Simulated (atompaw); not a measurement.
# Sm: generating and testing a PAW (atompaw) potential

Aim: build the potential from the settings below, then test how well it stands in for the atom: scattering, ghost states and the plane-wave cutoff that it needs.

Program: atompaw 4.2.0.5. Reference atom: PBE, scalar-relativistic, spherical and spin-unpolarised. All values are calculated.

### 1 The atom and the settings

Typed settings, in words:

| Quantity | Value |
| --- | --- |
| element | samarium (Sm, Z = 62) |
| type | PAW |
| frozen core | [Kr] 4d10 |
| valence charge | 16 |
| reference configuration | 4f6 5s2 5p6 5d0 6s2 6p0 |
| partial waves | 5s (bound): rc 1.65 bohr; 6s (bound): rc 2.50 bohr; 5p (bound): rc 2.50 bohr; 6p (bound, empty): rc 2.50 bohr; 5d (bound, empty): rc 2.50 bohr; 5d channel at 1.15 Ry: rc 2.50 bohr; 4f (bound): rc 1.65 bohr; 4f channel at 3.05 Ry: rc 1.65 bohr |
| local potential | troulliermartins scheme with l = 4 at 0 Ry, radius 2.20 bohr |
| core correction | smooth core density matched at 1.40 bohr |
| augmentation charge | sinc compensation charge, radius 1.08 bohr; PAW radius 2.50 bohr; waves and projectors: custom rrkj gramschmidtortho |

An earlier all-electron run gives the scale for the radii.

All-electron outer shells of the reference configuration (PBE, scalar-relativistic, ld1.x):

```csv
shell,level (eV),outermost node (bohr),outermost maximum (bohr)
4p,-247.47,0.30,0.56
4d,-128.80,0.28,0.59
5s,-43.27,0.69,1.27
5p,-23.23,0.73,1.43
6s,-3.58,1.70,3.66
4f,-2.47,–,0.61
5d,-1.68,0.84,2.17
6p,-1.21,2.06,4.94
```

### 2 Generation

Input file Sm.input:

```
Sm 62
GGA-PBE scalarrelativistic loggrid 2001 logderivrange -5 5 251
6 6 5 4 0 0
6 1 0
5 2 0
4 3 6
0 0 0
c
c
c
c
v
v
c
c
c
v
v
c
c
v
v
3
2.50 1.08 2.20 1.40
n
n
y
1.15
n
y
3.05
n
custom rrkj gramschmidtortho sinc
4 0 troulliermartins
1.65
2.50
2.50
2.50
2.50
2.50
1.65
1.65
PWSCFOUT
UPFDX 0.0125d0 UPFXMIN -7.d0 UPFZMESH 62.d0
END
```

The run is started by

```bash
$ atompaw < Sm.input > Sm.log
```

Output in the file Sm (summary file):

```text
 Completed calculations for Sm (AE)

 Exchange-correlation type: GGA, Perdew-Burke-Ernzerhof

 Radial integration grid is logarithmic 
 r0 =   1.0892634E-04 h =   6.7534333E-03   n =      2001 rmax =   8.0000000E+01

 Scalar relativistic calculation

 AEatom converged in  37 iterations
   nz     =  62.00
   delta  =       3.629268470706E-16

 All Electron Orbital energies:         
  n  l      occupancy      energy
  1  0      2.0000000E+00 -3.4309351E+03
  2  0      2.0000000E+00 -5.6064492E+02
  3  0      2.0000000E+00 -1.2283510E+02
  4  0      2.0000000E+00 -2.4407939E+01
  5  0      2.0000000E+00 -3.1803140E+00
  6  0      2.0000000E+00 -2.6333891E-01
  2  1      6.0000000E+00 -5.0008363E+02
  3  1      6.0000000E+00 -1.0390628E+02
  4  1      6.0000000E+00 -1.8188759E+01
  5  1      6.0000000E+00 -1.7075059E+00
  6  1      0.0000000E+00 -8.8812685E-02
  3  2      1.0000000E+01 -7.8293926E+01
  4  2      1.0000000E+01 -9.4666409E+00
  5  2      0.0000000E+00 -1.2367959E-01
  4  3      6.0000000E+00 -1.8165950E-01

 Total energy
   Total                    :   -20854.42520813738884

 ---
 Completed calculations for Sm (SC)

 Exchange-correlation type: GGA, Perdew-Burke-Ernzerhof

 Radial integration grid is logarithmic 
 r0 =   1.0892634E-04 h =   6.7534333E-03   n =      2001 rmax =   8.0000000E+01

 Scalar relativistic calculation

 SCatom converged in   4 iterations
   nz     =  62.00
   delta  =       1.997415204078E-16

 Valence Electron Orbital energies:         
  n  l      occupancy      energy
   5  0      2.0000000E+00 -3.1803140E+00
   6  0      2.0000000E+00 -2.6333891E-01
   5  1      6.0000000E+00 -1.7075059E+00
   6  1      0.0000000E+00 -8.8812685E-02
   5  2      0.0000000E+00 -1.2367960E-01
   4  3      6.0000000E+00 -1.8165950E-01

 Total energy
   Total                    :   -20854.42520813148440
   Valence                  :     -603.82809669701385

 PAW parameters: 
       lmax =            3
         rc =    2.5029578784114674     
        irc =         1488
   rc_shape =    1.0832766924554245     
    rc_vloc =    2.2015287215344426     
    rc_core =    1.4002399966232917     
   Vloc: Norm-conserving Troullier-Martins with l= 4;e=   0.0000E+00
   Projector type: RRKJ pseudization + Gram-Schmidt ortho.
   Sinc^2 compensation charge shape zeroed at   1.0833E+00

 Number of basis functions     8
 No.   n  nodes  l      Energy         Cp coeff         Occ
  1    5    4    0   -0.3180314E+01  0.1000000E+01  0.2000000E+01
  2    6    5    0   -0.2633389E+00 -0.4286292E-01  0.2000000E+01
  3    5    3    1   -0.1707506E+01  0.1000000E+01  0.6000000E+01
  4    6    4    1   -0.8881268E-01 -0.2596287E+00  0.0000000E+00
  5    5    2    2   -0.1236796E+00  0.1000000E+01  0.0000000E+00
  6  999    3    2    0.1150000E+01  0.2436986E-01  0.0000000E+00
  7    4    0    3   -0.1816595E+00  0.1000000E+01  0.6000000E+01
  8  999    1    3    0.3050000E+01  0.3386202E+00  0.0000000E+00

 Eigenvalues of overlap operator (in the basis of projectors):
    1        1.55139318E-02
    2        8.58942431E-02
    3        1.46536478E-01
    4        2.00714921E+00
    5        2.83804288E+00
    6        9.64650329E+00
    7        1.71502706E+01
    8        2.33539677E+02

 Orbital leakage outside PAW augmentation regions
   orb  is_core?  %out_of_sphere
   1 0    T           0.00
   2 0    T          -0.00
   3 0    T           0.00
   4 0    T           0.00
   5 0    F           2.50
   6 0    F          91.78
   2 1    T          -0.00
   3 1    T           0.00
   4 1    T           0.00
   5 1    F           8.80
   6 1    F          97.30
   3 2    T          -0.00
   4 2    T           0.00
   5 2    F          63.12
   4 3    F           3.49

 Summary of PAW energies
   Total valence energy     :   -603.83322653709774
   Smooth energy            :    217.36401217775924
   One center               :   -821.19723871485701
   Smooth kinetic           :     40.78048378940134
   Vloc energy              :     28.84322333051581
   Smooth exch-corr         :    -18.83589830309328
   One-center xc            :   -451.65717156253703
```

Wall time 18 s (1 thread of Intel Xeon Platinum 8488C, shared host).

All-electron and pseudo partial waves u(r) = r·R(r), from the program's wave files:

```csv
r (bohr),5d AE,5d PS
0.096,0.1143,0.0003
0.192,0.1186,0.0025
0.288,-0.0300,0.0083
0.385,-0.1669,0.0194
0.481,-0.2252,0.0364
0.577,-0.2114,0.0602
0.673,-0.1503,0.0907
0.769,-0.0653,0.1274
0.865,0.0276,0.1693
0.962,0.1194,0.2157
1.058,0.2032,0.2639
1.154,0.2774,0.3125
1.250,0.3413,0.3598
1.346,0.3951,0.4041
1.442,0.4393,0.4440
1.538,0.4748,0.4785
1.635,0.5028,0.5071
1.731,0.5239,0.5290
1.827,0.5393,0.5448
1.923,0.5498,0.5551
2.019,0.5563,0.5606
2.115,0.5593,0.5624
2.212,0.5596,0.5613
2.308,0.5577,0.5583
2.404,0.5539,0.5540
2.500,0.5487,0.5487
```

### 3 Does it scatter like the atom?

Taken from the files of the generation run. The phase is arctan(r·u′/u) with u = r·R, unwrapped, with energies in Ry. A pole is an energy at which the radial function vanishes at the test radius. The pseudo phase is shifted by a multiple of π to meet the all-electron one at the reference energy. Levels narrower than the energy grid can be missing from the poles. The last column is the largest difference on the grid between −1 and +1 Ry.

| channel | radius (bohr) | reference (Ry) | poles AE | poles PS | window around the reference with phases within 0.05 rad (Ry) | largest difference near zero (rad) |
| --- | --- | --- | --- | --- | --- | --- |
| s | 2.50 | -0.26 | -2.93 | -2.93, 0.96 | below 0.6 | 2.239 |
| p | 2.50 | -0.09 | -1.17 | -1.17 | below 2.1 | 0.002 |
| d | 2.50 | -0.12 | 1.49 | 1.49 | below 4.2 | 0.000 |
| f | 2.50 | -0.18 | -0.08, 4.91 | -0.08, 4.95 | the whole range | 0.002 |

Phases (rad) along the scan:

| E (Ry) | s AE | s PS | f AE | f PS |
| --- | --- | --- | --- | --- |
| -5.00 | 1.337 | 1.337 | 1.404 | 1.404 |
| -4.52 | 1.303 | 1.303 | 1.397 | 1.397 |
| -4.04 | 1.232 | 1.231 | 1.388 | 1.388 |
| -3.56 | 0.883 | 0.882 | 1.378 | 1.378 |
| -3.08 | -1.460 | -1.460 | 1.366 | 1.367 |
| -2.60 | -1.679 | -1.680 | 1.352 | 1.352 |
| -2.12 | -1.751 | -1.752 | 1.333 | 1.334 |
| -1.64 | -1.803 | -1.804 | 1.308 | 1.309 |
| -1.16 | -1.857 | -1.858 | 1.270 | 1.271 |
| -0.68 | -1.927 | -1.927 | 1.187 | 1.188 |
| -0.20 | -2.031 | -2.031 | -0.888 | -0.888 |
| 0.28 | -2.219 | -2.224 | -1.833 | -1.832 |
| 0.76 | -2.627 | -2.793 | -1.960 | -1.959 |
| 1.24 | -3.420 | -6.153 | -2.124 | -2.122 |
| 1.72 | -4.050 | -7.017 | -2.466 | -2.463 |
| 2.20 | -4.332 | -7.386 | -3.284 | -3.280 |
| 2.68 | -4.472 | -7.556 | -4.070 | -4.070 |
| 3.16 | -4.554 | -7.651 | -4.390 | -4.390 |
| 3.64 | -4.609 | -7.712 | -4.537 | -4.537 |
| 4.12 | -4.649 | -7.755 | -4.623 | -4.622 |
| 4.60 | -4.680 | -7.787 | -4.681 | -4.679 |

### 4 Cutoff and ghost test in a Bessel basis

A separate test, outside the generator: the pseudo-atom's Hamiltonian at the reference potential is diagonalised in spherical Bessel functions j_l(qr) that vanish at 20 bohr, with q² up to the cutoff.

All-electron valence levels (Ry): 5s -3.1803, 6s -0.2633, 5p -1.7075, 6p -0.0888, 5d -0.1237, 4f -0.1817. The lowest levels of each channel (Ry) by cutoff; the last column sums, over occupied levels, occupation times the distance from the level at 400 Ry. A positive value at high cutoff is not a bound level.

```csv
cutoff (Ry),s #1,s #2,p #1,p #2,d #1,f #1,Σ f·Δε (mRy)
8,-3.1660,-0.2470,-1.6878,-0.0780,-0.0991,0.0911,1816.2
12,-3.1784,-0.2607,-1.7063,-0.0835,-0.1208,0.0911,1652.9
21,-3.1800,-0.2632,-1.7074,-0.0887,-0.1236,0.0911,1638.1
30,-3.1802,-0.2633,-1.7075,-0.0887,-0.1237,0.0290,1264.2
45,-3.1803,-0.2633,-1.7075,-0.0887,-0.1237,-0.1789,17.1
50,-3.1803,-0.2633,-1.7075,-0.0887,-0.1237,-0.1806,6.6
55,-3.1803,-0.2633,-1.7075,-0.0887,-0.1237,-0.1808,5.3
80,-3.1803,-0.2633,-1.7075,-0.0887,-0.1237,-0.1815,0.8
100,-3.1803,-0.2633,-1.7075,-0.0887,-0.1237,-0.1816,0.4
400,-3.1803,-0.2633,-1.7075,-0.0887,-0.1237,-0.1817,0.0
```

The sum stays within 10 mRy from 50 Ry and within 1 mRy from 80 Ry. The sum leaves out empty levels, which can need more. Ghost test: no level below the all-electron spectrum of its channel (s, p, d, f tested).

### 5 Summary of results

| quantity | value |
| --- | --- |
| cutoffs for 10 and 1 mRy, occupied levels | 50 Ry and 80 Ry |
| bound ghosts | none found |
| largest phase difference near zero energy, channels read | 2.239 rad |
| lowest eigenvalue of the overlap (Bessel basis) | 0.045 (p) |
| share of valence orbitals outside the PAW sphere | 5s 2 %, 6s 92 %, 5p 9 %, 6p 97 %, 5d 63 %, 4f 3 % |
| UPF file | written |

What this shows: The potential is of middling hardness: the looser tolerance needs 50 Ry. The slowest occupied level is 4f: taken alone it needs 55 Ry to come within 1 mRy, against 15 Ry for 6s. No bound ghost shows below the valence levels. Of the channels read, s scatters worst near zero energy, by up to 2.24 rad. The pseudo curves have a pole with no partner nearby in the atom's: s at 0.96 Ry. At positive energy that is a spurious or a displaced resonance. All of this concerns the isolated atom, not yet a solid.
